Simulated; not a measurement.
# Alloy of GaAs and GaN (2 of 32 As sites exchanged), 64 atoms

Aim: relax the alloy cell and compare the gap by PBEsol and HSE06.

All numbers are computed with an electronic-structure code (PAW, plane waves).

## 1. Starting point

64 atoms (32 Ga, 30 As, 2 N); a = 11.181 Å, b = 11.181 Å, c = 11.181 Å, α = 90.00°, β = 90.00°, γ = 90.00°. All atoms were shaken off their sites by about 0.02 Å along each axis.

Steps to follow: (2) PBEsol cell relaxation at the single k point (¼, ¼, ¼), on 1 × NVIDIA GB300 Max-Q with 8 threads of Arm Neoverse-V2; (3) HSE06 single point at the single k point (¼, ¼, ¼), on 1 × NVIDIA GB300 Max-Q with 8 threads of Arm Neoverse-V2.

## 2. Relaxing cell and atoms with PBEsol

The input, in.yaml:

```yaml
crystal:
  lattice:
    - [11.180575, 0.000000, 0.000000]
    - [0.000000, 11.180575, 0.000000]
    - [0.000000, 0.000000, 11.180575]
  atoms:
    - { symbol: Ga, position: [0.999382, 0.003826, 0.999494] }
    - { symbol: Ga, position: [0.000201, 0.002644, 0.499767] }
    - { symbol: Ga, position: [0.998569, 0.501697, 0.998794] }
    - { symbol: Ga, position: [0.000199, 0.498027, 0.500536] }
    - { symbol: Ga, position: [0.500368, 0.001914, 0.002772] }
    - { symbol: Ga, position: [0.499773, 0.998120, 0.498349] }
    - { symbol: Ga, position: [0.501480, 0.500549, 0.001350] }
    - { symbol: Ga, position: [0.499479, 0.500461, 0.499707] }
    - { symbol: Ga, position: [0.250072, 0.250776, 0.998344] }
    - { symbol: Ga, position: [0.252495, 0.252125, 0.495895] }
    - { symbol: Ga, position: [0.249257, 0.745974, 0.005321] }
    - { symbol: Ga, position: [0.247807, 0.751511, 0.500460] }
    - { symbol: Ga, position: [0.749057, 0.249618, 0.001072] }
    - { symbol: Ga, position: [0.749982, 0.250221, 0.501424] }
    - { symbol: Ga, position: [0.748904, 0.752597, 0.001299] }
    - { symbol: Ga, position: [0.752459, 0.748238, 0.500518] }
    - { symbol: Ga, position: [0.249185, 0.002364, 0.248599] }
    - { symbol: Ga, position: [0.249953, 0.001806, 0.752874] }
    - { symbol: Ga, position: [0.250007, 0.502753, 0.250005] }
    - { symbol: Ga, position: [0.246985, 0.498655, 0.750882] }
    - { symbol: Ga, position: [0.750383, 0.998894, 0.254784] }
    - { symbol: Ga, position: [0.749897, 0.999089, 0.750716] }
    - { symbol: Ga, position: [0.750524, 0.500926, 0.249987] }
    - { symbol: Ga, position: [0.750714, 0.500560, 0.751737] }
    - { symbol: Ga, position: [0.001335, 0.252168, 0.251940] }
    - { symbol: Ga, position: [0.997096, 0.252109, 0.749069] }
    - { symbol: Ga, position: [0.001311, 0.749765, 0.245939] }
    - { symbol: Ga, position: [0.999528, 0.746670, 0.750525] }
    - { symbol: Ga, position: [0.500870, 0.246817, 0.253554] }
    - { symbol: Ga, position: [0.498039, 0.248185, 0.750753] }
    - { symbol: Ga, position: [0.501668, 0.749848, 0.247572] }
    - { symbol: Ga, position: [0.500432, 0.752104, 0.753081] }
    - { symbol: As, position: [0.125173, 0.123711, 0.125813] }
    - { symbol: As, position: [0.124220, 0.124278, 0.626096] }
    - { symbol: As, position: [0.125709, 0.625663, 0.128078] }
    - { symbol: As, position: [0.129336, 0.626156, 0.624840] }
    - { symbol: As, position: [0.619418, 0.123528, 0.125709] }
    - { symbol: As, position: [0.623766, 0.124507, 0.624268] }
    - { symbol: As, position: [0.622427, 0.622216, 0.124171] }
    - { symbol: As, position: [0.620514, 0.625035, 0.623717] }
    - { symbol: As, position: [0.375859, 0.373440, 0.123893] }
    - { symbol: As, position: [0.373787, 0.376650, 0.625966] }
    - { symbol: As, position: [0.373223, 0.873632, 0.124398] }
    - { symbol: As, position: [0.376695, 0.874583, 0.623262] }
    - { symbol: As, position: [0.876552, 0.374078, 0.124752] }
    - { symbol: As, position: [0.874929, 0.371714, 0.626441] }
    - { symbol: As, position: [0.873389, 0.876893, 0.125972] }
    - { symbol: As, position: [0.872187, 0.873119, 0.625964] }
    - { symbol: As, position: [0.374680, 0.122518, 0.876736] }
    - { symbol: As, position: [0.374029, 0.624229, 0.374891] }
    - { symbol: As, position: [0.375928, 0.624182, 0.876048] }
    - { symbol: As, position: [0.872172, 0.123875, 0.373222] }
    - { symbol: As, position: [0.872723, 0.128289, 0.875205] }
    - { symbol: As, position: [0.873696, 0.625730, 0.375406] }
    - { symbol: As, position: [0.875582, 0.625938, 0.873335] }
    - { symbol: As, position: [0.121948, 0.375732, 0.375356] }
    - { symbol: As, position: [0.128698, 0.374616, 0.875435] }
    - { symbol: As, position: [0.122722, 0.875410, 0.375958] }
    - { symbol: As, position: [0.124767, 0.878062, 0.877276] }
    - { symbol: As, position: [0.624094, 0.372505, 0.874497] }
    - { symbol: As, position: [0.628642, 0.873336, 0.377969] }
    - { symbol: As, position: [0.622504, 0.873691, 0.874832] }
    - { symbol: N, position: [0.375024, 0.124086, 0.373834] }
    - { symbol: N, position: [0.627767, 0.377305, 0.375683] }
  symmetry: { detect: false }
kpoints:
  mp_grid: { grid: [1, 1, 1], shift: [0.25, 0.25, 0.25] }
hamiltonian:
  xc: pbesol
scf:
  occupations: { method: fermi_dirac, width: 0.01 }
relax:
  f_tol: 0.03
  max_steps: 80
  escape_saddle: false
  adjacent_minimum: "off"
  cell: { fix: [shape] }
output:
  forces: true
  eigenvalues: true
  populations: true
```

On the command line:

```bash
dft run in.yaml --threads 8 --pin off --max-ram 118750MiB --runs-dir r --events-out ev --progress --plain --backend cuda --devices 0,
```

From the report of the run (the log itself wasn't saved):

```csv
item,value
plane waves,27201
k points,1
bands,526
electrons,876
SCF iterations of the last step,6
free energy (eV),-264948.2904
E at zero smearing (eV),-264948.2904
Fermi energy (eV),8.543
largest force (eV/Å),0.038 on atom 41
pressure (GPa),-0.01
```

Wall time 12 s (1 × NVIDIA GB300 Max-Q with 8 threads of Arm Neoverse-V2, shared host); peak host memory 2.2 GiB.

Recorded steps of the relaxation (solves on a freshly chosen basis count as rows, and their energies jump a little):

```
accepted step  energy change (eV)  largest force component (eV/Å)  SCF cycles  pressure (GPa)
            1               0.000                           2.530          10            0.90
            2              -2.829                           1.160           9            0.09
            3              -3.665                           0.914           7           -0.25
            4              -4.119                           0.773           8            0.54
            5              -4.280                           0.059           6            0.03
            6              -4.283                           0.027           6           -0.01
            7              -4.281                           0.027           6           -0.01
```

Largest shifts, less the median shift:

```csv
atom,shift (Å),dx,dy,dz
Ga23,0.476,-0.293,-0.293,0.233
Ga17,0.456,0.284,0.253,0.252
Ga14,0.380,-0.244,0.192,-0.220
Ga6,0.378,-0.196,0.261,-0.192
Ga8,0.372,0.195,-0.245,-0.201
Ga10,0.343,0.208,-0.218,-0.164
Ga29,0.329,-0.011,0.039,0.327
N64,0.167,-0.122,-0.113,0.019
```

|  | before | after | change |
| --- | --- | --- | --- |
| a (Å) | 11.181 | 11.169 | -0.10 % |
| b (Å) | 11.181 | 11.169 | -0.10 % |
| c (Å) | 11.181 | 11.169 | -0.10 % |
| volume (Å³/atom) | 21.838 | 21.772 | -0.30 % |

Bond lengths by pair after relaxation (within a distance cut, which drops stretched bonds):

```
 pair  count  mean (Å)  spread (Å)  least   most
As–Ga    120     2.446       0.027  2.416  2.538
 Ga–N      8     2.069       0.038  2.034  2.131
```

At the single k point (¼, ¼, ¼) the filled levels end at 8.018 eV and the empty ones begin at 9.068 eV, a spacing of 1.05 eV.

## 3. HSE06 on the final geometry

The input, in.yaml:

```yaml
crystal:
  lattice:
    - [11.169256, 0.000000, 0.000000]
    - [0.000000, 11.169256, 0.000000]
    - [0.000000, 0.000000, 11.169256]
  atoms:
    - { symbol: Ga, position: [0.003558, 0.001124, 0.003801] }
    - { symbol: Ga, position: [0.998122, 0.002917, 0.500111] }
    - { symbol: Ga, position: [0.996039, 0.499804, 0.004417] }
    - { symbol: Ga, position: [0.000620, 0.497533, 0.499598] }
    - { symbol: Ga, position: [0.500121, 0.002281, 0.003221] }
    - { symbol: Ga, position: [0.482259, 0.021400, 0.481023] }
    - { symbol: Ga, position: [0.499571, 0.498102, 0.003380] }
    - { symbol: Ga, position: [0.516948, 0.478474, 0.481536] }
    - { symbol: Ga, position: [0.251938, 0.250412, 0.003216] }
    - { symbol: Ga, position: [0.271098, 0.232494, 0.481014] }
    - { symbol: Ga, position: [0.250726, 0.753851, 0.003800] }
    - { symbol: Ga, position: [0.252582, 0.748444, 0.500158] }
    - { symbol: Ga, position: [0.747742, 0.249908, 0.003421] }
    - { symbol: Ga, position: [0.728155, 0.267297, 0.481547] }
    - { symbol: Ga, position: [0.749507, 0.746399, 0.004420] }
    - { symbol: Ga, position: [0.747242, 0.750912, 0.499639] }
    - { symbol: Ga, position: [0.274629, 0.024918, 0.271009] }
    - { symbol: Ga, position: [0.249680, 0.000012, 0.748592] }
    - { symbol: Ga, position: [0.249672, 0.499212, 0.250723] }
    - { symbol: Ga, position: [0.251617, 0.497788, 0.745698] }
    - { symbol: Ga, position: [0.748951, 0.999989, 0.250707] }
    - { symbol: Ga, position: [0.747519, 0.001960, 0.745718] }
    - { symbol: Ga, position: [0.724290, 0.474601, 0.270714] }
    - { symbol: Ga, position: [0.749806, 0.500142, 0.748694] }
    - { symbol: Ga, position: [0.999243, 0.249793, 0.251033] }
    - { symbol: Ga, position: [0.999993, 0.250003, 0.743960] }
    - { symbol: Ga, position: [0.999972, 0.750273, 0.251463] }
    - { symbol: Ga, position: [0.999834, 0.750136, 0.751227] }
    - { symbol: Ga, position: [0.499892, 0.250175, 0.282640] }
    - { symbol: Ga, position: [0.499774, 0.250124, 0.748659] }
    - { symbol: Ga, position: [0.499488, 0.749506, 0.251011] }
    - { symbol: Ga, position: [0.499664, 0.750353, 0.743981] }
    - { symbol: As, position: [0.131994, 0.125647, 0.133224] }
    - { symbol: As, position: [0.131572, 0.126573, 0.617745] }
    - { symbol: As, position: [0.125068, 0.624994, 0.126043] }
    - { symbol: As, position: [0.124514, 0.624822, 0.624281] }
    - { symbol: As, position: [0.619793, 0.130275, 0.135776] }
    - { symbol: As, position: [0.619647, 0.129604, 0.614650] }
    - { symbol: As, position: [0.624481, 0.617776, 0.133189] }
    - { symbol: As, position: [0.622603, 0.618450, 0.618063] }
    - { symbol: As, position: [0.380002, 0.370092, 0.135758] }
    - { symbol: As, position: [0.379233, 0.369922, 0.614596] }
    - { symbol: As, position: [0.375353, 0.882274, 0.133185] }
    - { symbol: As, position: [0.376244, 0.881913, 0.617757] }
    - { symbol: As, position: [0.867467, 0.374765, 0.133233] }
    - { symbol: As, position: [0.868126, 0.372966, 0.618053] }
    - { symbol: As, position: [0.874743, 0.875403, 0.126035] }
    - { symbol: As, position: [0.874534, 0.874843, 0.624286] }
    - { symbol: As, position: [0.374925, 0.125240, 0.875023] }
    - { symbol: As, position: [0.380377, 0.618400, 0.376147] }
    - { symbol: As, position: [0.375135, 0.625545, 0.875145] }
    - { symbol: As, position: [0.868077, 0.130734, 0.376132] }
    - { symbol: As, position: [0.875219, 0.125514, 0.875165] }
    - { symbol: As, position: [0.867727, 0.618053, 0.373065] }
    - { symbol: As, position: [0.873924, 0.624255, 0.875704] }
    - { symbol: As, position: [0.130474, 0.368682, 0.376189] }
    - { symbol: As, position: [0.123910, 0.374780, 0.875612] }
    - { symbol: As, position: [0.131867, 0.882175, 0.375121] }
    - { symbol: As, position: [0.125460, 0.875806, 0.875476] }
    - { symbol: As, position: [0.624466, 0.374798, 0.875356] }
    - { symbol: As, position: [0.618430, 0.880733, 0.376134] }
    - { symbol: As, position: [0.624469, 0.874237, 0.875604] }
    - { symbol: N, position: [0.382684, 0.132971, 0.377078] }
    - { symbol: N, position: [0.616801, 0.367142, 0.377185] }
  symmetry: { detect: false }
kpoints:
  mp_grid: { grid: [1, 1, 1], shift: [0.25, 0.25, 0.25] }
hamiltonian:
  xc: hse06
scf:
  occupations: { method: fermi_dirac, width: 0.01 }
output:
  forces: true
  eigenvalues: true
  populations: true
  eigenstates: { kpoints: [[0.25, 0.25, 0.25]], e_range: [-6.0, 6.0], localisation: true }
```

On the command line:

```bash
dft run in.yaml --threads 8 --pin off --max-ram 118750MiB --runs-dir r --events-out ev --progress --plain --backend cuda --devices 0,
```

From the report of the run (the log itself wasn't saved):

| item | value |
| --- | --- |
| plane waves | 27201 |
| k points | 1 |
| bands | 526 |
| electrons | 876 |
| SCF iterations | 22 |
| outer exchange loops | 2 |
| free energy (eV) | -267581.4185 |
| E at zero smearing (eV) | -267581.4185 |
| Fermi energy (eV) | 8.649 |
| largest force (eV/Å) | 0.043 on atom 38 |

Run time: 61 s. Hardware: 1 × NVIDIA GB300 Max-Q with 8 threads of Arm Neoverse-V2, shared host; peak host memory 5.3 GiB.

The program warns that the k points sampled are too few to trust the gap.

At the single k point (¼, ¼, ¼) the filled levels end at 7.709 eV and the empty ones begin at 9.590 eV, a spacing of 1.88 eV.

Frontier states and how far they spread:

```
level (eV)  spin  filling  atoms sharing it  main element  its share  largest atom
     -0.57  both     2.00              38.2            As       0.68             –
     -0.53  both     2.00              45.0            As       0.68             –
     -0.39  both     2.00              42.1            As       0.69             –
     -0.04  both     2.00              50.1            As       0.71             –
      0.00  both     2.00              46.6            As       0.71             –
      1.88  both     0.00              37.4            Ga       0.53             –
      1.98  both     0.00              34.4            Ga       0.53             –
```

The largest force by HSE06 is only 0.04 eV/Å (on As38), so the positions lie close to this level's own in this cell.

## 4. Summary of results

```
             level        time  top filled to lowest empty (eV)
PBEsol, relaxation  12 s (GPU)                             1.05
             HSE06  61 s (GPU)                             1.88
```

```
     quantity                                                                         value
   relaxation                                              7 recorded steps, 4.28 eV gained
largest shift                                                                 0.48 Å (Ga23)
 relaxed cell  a = 11.169 Å, b = 11.169 Å, c = 11.169 Å, α = 90.00°, β = 90.00°, γ = 90.00°
   mean bonds                                                     As–Ga 2.446, Ga–N 2.069 Å
```

The relaxation lowers the energy by 4.28 eV; the largest shift is 0.48 Å (Ga23), while the volume changes by -0.3 %. The mean lengths of the listed bonds run from Ga–N 2.07 Å to As–Ga 2.45 Å. At the same k points, PBEsol gives a spacing 0.83 eV smaller than the 1.88 eV of HSE06. No spin–orbit coupling is included; with elements this heavy it would shift the edges. With one k point the spacing samples only the states that fold onto it, so it can exceed the gap over the zone.
